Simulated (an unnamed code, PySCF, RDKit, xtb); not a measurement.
# Isomers of HfICl3, a sample narrowed down, part 2 of 2

Which of a sample of isomers of HfICl3 is the most stable in the gas at 298.15 K, and what are its properties? The sample is small against all isomers, and the most stable one of this formula need not be in it. One structure proposed beforehand is put among the starts (marked given), to see whether the search confirms or beats it.

xtb, the unnamed code and PySCF; isolated molecules.

## 13. Density, orbitals and dipole (PBE0/def2-TZVPD)

input.yaml reads:

```yaml
crystal:
  periodic: [false, false, false]
  atoms:
    - symbol: Cl
      position_ang: [0.199514, 2.245726, -0.625695]
    - symbol: Cl
      position_ang: [2.127286, -1.008083, -0.249904]
    - symbol: Cl
      position_ang: [-1.453519, -1.056207, -1.525436]
    - symbol: Hf
      position_ang: [0.035755, -0.008036, -0.080948]
    - symbol: I
      position_ang: [-0.859236, -0.246998, 2.440584]
basis:
  gaussian:
    orbitals: def2-TZVPD
total_charge: 0
magnetization:
  spin_polarized: false
hamiltonian:
  xc: {name: PBE0}
output: {forces: true, orbitals: {seedname: orbitals}}
```

Command:

```
dft run input.yaml --threads 2 --pin off --max-ram 5220MiB --events-out events.jsonl --progress --plain --runs-dir runs
```

Output (excerpt; [...] marks lines left out):

```text
Warning: RAYON_NUM_THREADS=2 ignored (pool sized by the plan → 2); use --threads N
Functional definition: PBE0
  name "PBE0"
[...]
1822 factors; their error is unknown
[...]
mean field -46973.42812817 eV, -1726.2416439770 hartree, gradient 1.3e-5 eV, S^2 0.000000; 0 other end points of the search recorded, 0 dependent functions left out
[...]
reference -46973.42818836 eV, -1726.2416461890 hartree; 44, 44 occupied and 196, 196 virtual orbitals, 1822 factors
Total energy: -46973.42818836 eV, -1726.2416461890 hartree
Atom 0 at     0.199514     2.245726    -0.625695 Å, force    -0.003665    -0.119247     0.014789 eV/Å
Atom 1 at     2.127286    -1.008083    -0.249904 Å, force    -0.107036     0.054684    -0.005579 eV/Å
Atom 2 at    -1.453519    -1.056207    -1.525436 Å, force     0.085123     0.057266     0.062870 eV/Å
Atom 3 at     0.035755    -0.008036    -0.080948 Å, force     0.027782     0.007881    -0.078289 eV/Å
Atom 4 at    -0.859236    -0.246998     2.440584 Å, force    -0.002204    -0.000584     0.006209 eV/Å
Dipole moment:    -0.026901    -0.007358     0.075797 e Å
```

It took 13 s on 2 threads of Arm Neoverse V2, shared host; peak memory 1 GiB.

## 14. Electronic excitations (TD-PBE0/def2-SVPD)

An in-house driver calls PySCF's response routines at TD-PBE0/def2-SVPD; it has no typed input.

Output:

```text
coarse grid: 35816 points
cycle   1  E = -1721.9596855443  dE = -4.047e+01  |g| = 4.089e+00  |ddm| = 1.256e+01
cycle   2  E = -1708.5295877335  dE =  1.343e+01  |g| = 4.816e+00  |ddm| = 2.806e+01
cycle   3  E = -1720.5387546092  dE = -1.201e+01  |g| = 3.977e+00  |ddm| = 2.740e+01
cycle   4  E = -1724.8453064736  dE = -4.307e+00  |g| = 1.553e+00  |ddm| = 2.875e+00
cycle   5  E = -1725.6469948409  dE = -8.017e-01  |g| = 5.502e-01  |ddm| = 2.132e+00
cycle   6  E = -1725.7503467540  dE = -1.034e-01  |g| = 2.103e-01  |ddm| = 9.577e-01
cycle   7  E = -1725.7525128208  dE = -2.166e-03  |g| = 1.764e-01  |ddm| = 4.922e-01
cycle   8  E = -1725.7630484634  dE = -1.054e-02  |g| = 3.350e-02  |ddm| = 2.630e-01
cycle   9  E = -1725.7633744033  dE = -3.259e-04  |g| = 8.343e-03  |ddm| = 4.567e-02
cycle  10  E = -1725.7634049905  dE = -3.059e-05  |g| = 2.243e-03  |ddm| = 1.992e-02
cycle  11  E = -1725.7634072438  dE = -2.253e-06  |g| = 2.536e-04  |ddm| = 4.112e-03
final grid: 64656 points
cycle  12  E = -1725.7634675068  dE = -6.146e-08  |g| = 2.213e-04  |ddm| = 1.423e-03
cycle  13  E = -1725.7634674829  dE =  2.390e-08  |g| = 3.439e-04  |ddm| = 6.725e-04
cycle  14  E = -1725.7634675218  dE = -3.890e-08  |g| = 8.841e-05  |ddm| = 4.779e-04
cycle  15  E = -1725.7634675241  dE = -2.252e-09  |g| = 1.007e-05  |ddm| = 1.061e-04
cycle  16  E = -1725.7634675241  dE = -3.638e-11  |g| = 3.017e-06  |ddm| = 1.936e-05
converged SCF energy = -1725.7634675241

Static polarisability (au): isotropic 116.857, principal 108.844 108.857 132.869

Singlet excitations
state   eV       nm        f      main configurations
  1   4.5853    270.4   0.00000   H->L 0.49, H-1->L+1 0.48
  2   4.6674    265.6   0.00344   H-1->L 0.37, H->L+1 0.37, H-1->L+1 0.12
  3   4.6675    265.6   0.00345   H-1->L+1 0.37, H->L 0.37, H->L+1 0.12
  4   5.0863    243.8   0.08273   H->L+1 0.39, H-1->L 0.39
  5   5.3800    230.5   0.00258   H->L+2 0.98
  6   5.3801    230.4   0.00259   H-1->L+2 0.98
  7   5.5110    225.0   0.00000   H-1->L+3 0.49, H->L+4 0.48
  8   5.5533    223.3   0.00167   H->L+3 0.47, H-1->L+4 0.47

Triplet excitations (Tamm-Dancoff, eV): 4.2643 4.4085 4.4090
```

The roots found:

```
excited state  energy (eV)  strength
            1        4.585    0.0000
            2        4.667    0.0034
            3        4.668    0.0034
            4        5.086    0.0827
            5        5.380    0.0026
            6        5.380    0.0026
            7        5.511    0.0000
            8        5.553    0.0017
```

## 15. The cation at the same geometry (PBE0/def2-TZVPD)

input.yaml reads:

```yaml
crystal:
  periodic: [false, false, false]
  atoms:
    - {symbol: Cl, position_ang: [0.199514, 2.245726, -0.625695]}
    - {symbol: Cl, position_ang: [2.127286, -1.008083, -0.249904]}
    - {symbol: Cl, position_ang: [-1.453519, -1.056207, -1.525436]}
    - {symbol: Hf, position_ang: [0.035755, -0.008036, -0.080948]}
    - {symbol: I, position_ang: [-0.859236, -0.246998, 2.440584]}
basis:
  gaussian: {orbitals: def2-TZVPD}
total_charge: 1
magnetization: {spin_polarized: true, initial_magnetization: 1}
hamiltonian: {xc: pbe0}
```

Command:

```
dft run input.yaml --threads 2 --pin off --max-ram 5220MiB --events-out events.jsonl --progress --plain --runs-dir runs
```

Output (excerpt; [...] marks lines left out):

```text
Warning: RAYON_NUM_THREADS=2 ignored (pool sized by the plan → 2); use --threads N
Functional definition: PBE0
  name "PBE0"
[...]
1822 factors; their error is unknown
[...]
mean field -46963.08409953 eV, -1725.8615079361 hartree, gradient 8.1e-6 eV, S^2 0.756003; 10 other end points of the search recorded, 0 dependent functions left out
reference -46963.08415751 eV, -1725.8615100668 hartree; 44, 43 occupied and 196, 197 virtual orbitals, 1822 factors
Total energy: -46963.08415751 eV, -1725.8615100668 hartree
```

Run time: 4.1 min. Hardware: 2 threads of Arm Neoverse V2, shared host; peak memory 1.9 GiB.

Difference from the parent: 10.34 eV.

## 16. The anion at the same geometry (PBE0/def2-TZVPD)

input.yaml: that of step 15 with these lines changed.

```diff
@@ -9,5 +9,11 @@
 basis:
-  gaussian: {orbitals: def2-TZVPD}
-total_charge: 1
-magnetization: {spin_polarized: true, initial_magnetization: 1}
-hamiltonian: {xc: pbe0}
+  gaussian:
+    orbitals: def2-TZVPD
+magnetization:
+  spin_polarized: true
+  initial_magnetization: 1
+scf:
+  lower_state_search: "off"
+total_charge: -1
+hamiltonian:
+  xc: {name: PBE0}
```

Command:

```
dft run input.yaml --threads 2 --pin off --max-ram 5220MiB --events-out events.jsonl --progress --plain --runs-dir runs
```

Output (excerpt; [...] marks lines left out):

```text
Warning: RAYON_NUM_THREADS=2 ignored (pool sized by the plan → 2); use --threads N
Functional definition: PBE0
  name "PBE0"
[...]
1822 factors; their error is unknown
[...]
mean field -46974.28509228 eV, -1726.2731368271 hartree, gradient 3.9e-6 eV, S^2 0.753070; 0 other end points of the search recorded, 0 dependent functions left out
reference -46974.28514697 eV, -1726.2731388371 hartree; 45, 44 occupied and 195, 196 virtual orbitals, 1822 factors
Total energy: -46974.28514697 eV, -1726.2731388371 hartree
Checks for a lower state left out: stability, starts, cluster_reference, orbital_swaps, neighbouring_geometries, increment
```

It took 18 s on 2 threads of Arm Neoverse V2, shared host; peak memory 1.1 GiB.

Parent less the species with the added electron: 0.86 eV.

## 17. The triplet at the same geometry (PBE0/def2-TZVPD)

input.yaml: that of step 16 with these lines changed.

```diff
@@ -11,9 +11,6 @@
     orbitals: def2-TZVPD
+hamiltonian:
+  xc: pbe0
 magnetization:
   spin_polarized: true
-  initial_magnetization: 1
-scf:
-  lower_state_search: "off"
-total_charge: -1
-hamiltonian:
-  xc: {name: PBE0}
+  initial_magnetization: 2
```

Command:

```
dft run input.yaml --threads 2 --pin off --max-ram 5220MiB --events-out events.jsonl --progress --plain --runs-dir runs
```

Output:

```text
Warning: RAYON_NUM_THREADS=2 ignored (pool sized by the plan → 2); use --threads N
Functional definition: PBE0
  name "PBE0"
  parameter a = 0.25
  parameter kappa = 0.804
  parameter beta = 0.06672455060314922
  exchange = (1 - a)*pbe_x(kappa = kappa, mu = beta*pi^2/3) + a*exact_x
  correlation = pbe_c(beta = beta)
1822 factors; their error is unknown
mean field evaluation 1: about -46965.7347 eV, gradient 2.0e1 eV
mean field evaluation 2: about -46958.7607 eV, gradient 3.7e1 eV
mean field evaluation 4: about -46968.2201 eV, gradient 2.8e0 eV
mean field evaluation 8: about -46968.3005 eV, gradient 1.7e-1 eV
mean field evaluation 16: about -46968.6268 eV, gradient 8.0e-3 eV
mean field evaluation 32: about -46968.7935 eV, gradient 8.1e-2 eV
mean field evaluation 64: about -46968.6268 eV, gradient 5.2e-6 eV
mean field evaluation 96: about -46968.5040 eV, gradient 3.1e0 eV
mean field evaluation 128: about -46968.7960 eV, gradient 5.1e-2 eV
```

It took 5 min on 2 threads of Arm Neoverse V2, shared host.

The run was cut off at its time limit.

## 18. Outcome

The summary covers parts 1 to 2.

| quantity | value |
| --- | --- |
| lowest structure found | [Cl][Hf]([Cl])([Cl])[I], singlet |
| next finalist | [Cl][Hf]([Cl])([Cl])[I] ‡, triplet, 84.7 kcal/mol higher in G |
| share at equilibrium, among the finalists | 100.0 % |
| funnel | 8 starts, 3 minima at GFN2-xTB, 3 screening runs, 3 relaxed, 2 ranked |
| dipole moment (PBE0/def2-TZVPD) | 0.39 D |
| HOMO energy (PBE0/def2-TZVPD) | -8.42 eV |
| LUMO energy (PBE0/def2-TZVPD) | -2.38 eV |
| HOMO–LUMO gap (PBE0/def2-TZVPD) | 6.04 eV |
| lowest excitation (TD-PBE0/def2-SVPD) | 4.59 eV (f = 0.000) |
| lowest triplet excitation, same level, Tamm-Dancoff | 4.26 eV |
| vertical ionisation energy | 10.34 eV |
| vertical electron affinity | 0.86 eV |

`[Cl][Hf]([Cl])([Cl])[I]` comes out lowest. The margin of 84.7 kcal/mol over the next finalist is beyond the usual error of the last level; it says nothing of structures that weren't ranked. r2SCAN-D4/def2-SVP, PBE0-D4/def2-SVP, HF/def2-SVP and MP2/def2-SVP already put its bonding pattern lowest among the structures in one piece. Spin-orbit coupling, which matters for elements this heavy, is left out. The structure proposed beforehand is the winner. Lowest found is not proven lowest: the search is finite, and each finalist counts with one conformer. Only 1 drawn pattern was tried, so whole families of isomers are missing, and the result ranks this sample alone. The lowest isomer need not be the one that is made and kept in a bottle, which depends on barriers.

‡ marks the bonded skeleton alone, with all bonds drawn single: no Lewis structure was assigned that passes a check against the bond lengths.
